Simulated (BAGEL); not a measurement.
**HF/6-31G(d) (density fitting with qzvpp-jkfit, spherical functions) run of C4N2 (2-butynedinitrile)**

What is the electronic atomisation energy of C4N2 (2-butynedinitrile) at HF/6-31G* (density fitting with qzvpp-jkfit, spherical functions)? 

Program for the calculation: BAGEL 1.2.2.

14 further runs of the same task are left out: 6 that didn't finish, 8 set aside as unsound or not needed.

## (1) The structure to begin with

C4N2 has 6 atoms, charge 0, and is taken as a singlet. SMILES: `N#CC#CC#N`. The shape is that of a GFN2-xTB optimisation.

Bond lengths: N1–C2 1.149 Å, C2–C3 1.359 Å, C3–C4 1.215 Å, C4–C5 1.359 Å, C5–N6 1.149 Å. Angles: N1–C2–C3 179.7°, C2–C3–C4 179.5°, C3–C4–C5 179.3°, C4–C5–N6 179.9°.

## (2) A single-point energy at HF/6-31G(d) (density fitting with qzvpp-jkfit, spherical functions)

Contents of job.json:

```json
{ "bagel": [

{
  "title": "molecule",
  "basis": "6-31gs.json",
  "df_basis": "qzvpp-jkfit",
  "angstrom": "true",
  "geometry": [
    { "atom": "N", "xyz": [    0.017410,   -3.015110,    0.784650 ] },
    { "atom": "C", "xyz": [    0.011690,   -1.902480,    0.497960 ] },
    { "atom": "C", "xyz": [    0.004600,   -0.587980,    0.153080 ] },
    { "atom": "C", "xyz": [   -0.008180,    0.589410,   -0.147320 ] },
    { "atom": "C", "xyz": [   -0.011200,    1.903060,   -0.495720 ] },
    { "atom": "N", "xyz": [   -0.014320,    3.013100,   -0.792650 ] }
  ]
},
{
  "title": "hf"
},
{
  "title": "print",
  "file": "orbitals.molden",
  "orbitals": "true"
}

]}
```

The basis set 6-31G* is read from a file made from the Basis Set Exchange's data (not shown).

Launch:

```bash
$ BAGEL_NUM_THREADS=1 BAGEL job.json > job.out
```

The log of the run:

```text
* using 1 threads per process

  ===============================================================
  ===============================================================

  *** Geometry ***

  { "atom" : "N", "xyz" : [      0.032900,     -5.697732,      1.482774 ] },
  { "atom" : "C", "xyz" : [      0.022091,     -3.595166,      0.941008 ] },
  { "atom" : "C", "xyz" : [      0.008693,     -1.111121,      0.289279 ] },
  { "atom" : "C", "xyz" : [     -0.015458,      1.113823,     -0.278394 ] },
  { "atom" : "C", "xyz" : [     -0.021165,      3.596262,     -0.936775 ] },
  { "atom" : "N", "xyz" : [     -0.027061,      5.693934,     -1.497891 ] },

  Number of auxiliary basis functions:      454

  Since a DF basis is specified, we compute 2- and 3-index integrals:
    o Being stored without compression. Storage requirement is 0.026 GB

  Number of basis functions:       84
  Number of electrons      :       38

    * METHOD: MOLECULE                             0.20

  *** RHF ***

  === Nuclear Repulsion ===
   144.6120979733

      * DIIS with orbital gradients will be used.

  === RHF iteration (6-31gs.json) ===
      0       -259.95327311          0.02529430           0.05
      1       -259.98409898          0.02654002           0.05
      2       -260.26307510          0.00230618           0.05
[... 9 lines of this table left out ...]
     12       -260.26756660          0.00000001           0.05
    * SCF iteration converged.

    * Permanent dipole moment:
           (    0.002094,    -0.001527,    -0.006218) a.u.

    * METHOD: HF                                   0.77

    * METHOD: PRINT                                0.02

  ===============================================================
```

It took 1.1 s on 1 thread of Arm Neoverse V1, shared host; peak memory 0.11 GiB.

## (3) The C atom

Contents of input.json:

```json
{ "bagel": [

{
  "title": "molecule",
  "basis": "6-31gs.json",
  "df_basis": "qzvpp-jkfit",
  "angstrom": true,
  "geometry": [
    { "atom": "C", "xyz": [    0.000000,    0.000000,    0.000000 ] }
  ]
},
{ "title": "uhf", "charge": 0, "nopen": 2 },
{ "title": "print", "file": "orbitals.molden", "orbitals": true }

]}
```

The basis set 6-31G* is read from a file made from the Basis Set Exchange's data (not shown).

Run the same way, it converges to -37.68057 Eh (log not shown).

## (4) The N atom at the same level

Contents of calc.json:

```json
{ "bagel": [

{
  "title": "molecule",
  "basis": "6-31gs.json",
  "df_basis": "qzvpp-jkfit",
  "angstrom": true,
  "geometry": [
    { "atom": "N", "xyz": [       0.000000,       0.000000,       0.000000 ] }
  ]
},

{ "title": "uhf", "nopen": 3 },

{ "title": "print", "file": "orbitals.molden", "orbitals": true }

]}
```

The basis set 6-31G* is read from a file made from the Basis Set Exchange's data (not shown).

Launch:

```bash
$ BAGEL_NUM_THREADS=1 BAGEL calc.json > calc.out
```

The log of the run:

```text
* using 1 threads per process

  ===============================================================
  ===============================================================

  *** Geometry ***

  { "atom" : "N", "xyz" : [      0.000000,      0.000000,      0.000000 ] },

  Number of auxiliary basis functions:       77

  Since a DF basis is specified, we compute 2- and 3-index integrals:
    o Being stored without compression. Storage requirement is 0.000 GB

  Number of basis functions:       14
  Number of electrons      :        7

    * METHOD: MOLECULE                             0.01

  *** Open-shell HF ***

  === Nuclear Repulsion ===
     0.0000000000

      * DIIS with orbital gradients will be used.

  === UHF iteration (6-31gs.json) ===
      0        -54.36942244          0.02035056           0.00
      1        -54.38283803          0.00678528           0.00
      2        -54.38465455          0.00243562           0.00
      3        -54.38499345          0.00010923           0.00
      4        -54.38499676          0.00002621           0.00
      5        -54.38499699          0.00000196           0.00
      6        -54.38499699          0.00000013           0.00
      7        -54.38499699          0.00000000           0.00
    * SCF iteration converged.

    * S^2 (UHF) is 3.7546

    * Permanent dipole moment:
           (   -0.000000,     0.000000,     0.000000) a.u.

    * METHOD: UHF                                  0.02

    * METHOD: PRINT                                0.00

  ===============================================================
```

Wall time 0.16 s (1 thread of Arm Neoverse V1, shared host).

## (5) Outcome

Level: HF/6-31G* (density fitting with qzvpp-jkfit, spherical functions).

```
                     quantity          value
       molecule: total energy  -260.26757 Eh
      molecule: dipole moment         0.02 D
        molecule: HOMO energy      -11.86 eV
        molecule: LUMO energy        0.70 eV
      molecule: HOMO–LUMO gap       12.56 eV
         C atom: total energy   -37.68057 Eh
        C atom: dipole moment         0.00 D
                 C atom: ⟨S²⟩          2.005
         N atom: total energy   -54.38500 Eh
        N atom: dipole moment         0.00 D
                 N atom: ⟨S²⟩          3.755
electronic atomisation energy      21.097 eV
```

**Reading.** Taking the molecule apart into free atoms costs 21.10 eV (486 kcal/mol), before zero-point energy and without spin-orbit coupling. Hartree–Fock lacks the correlation of the bonding pairs, which as a rule makes this value much too low; in minimal bases other errors can mask that.
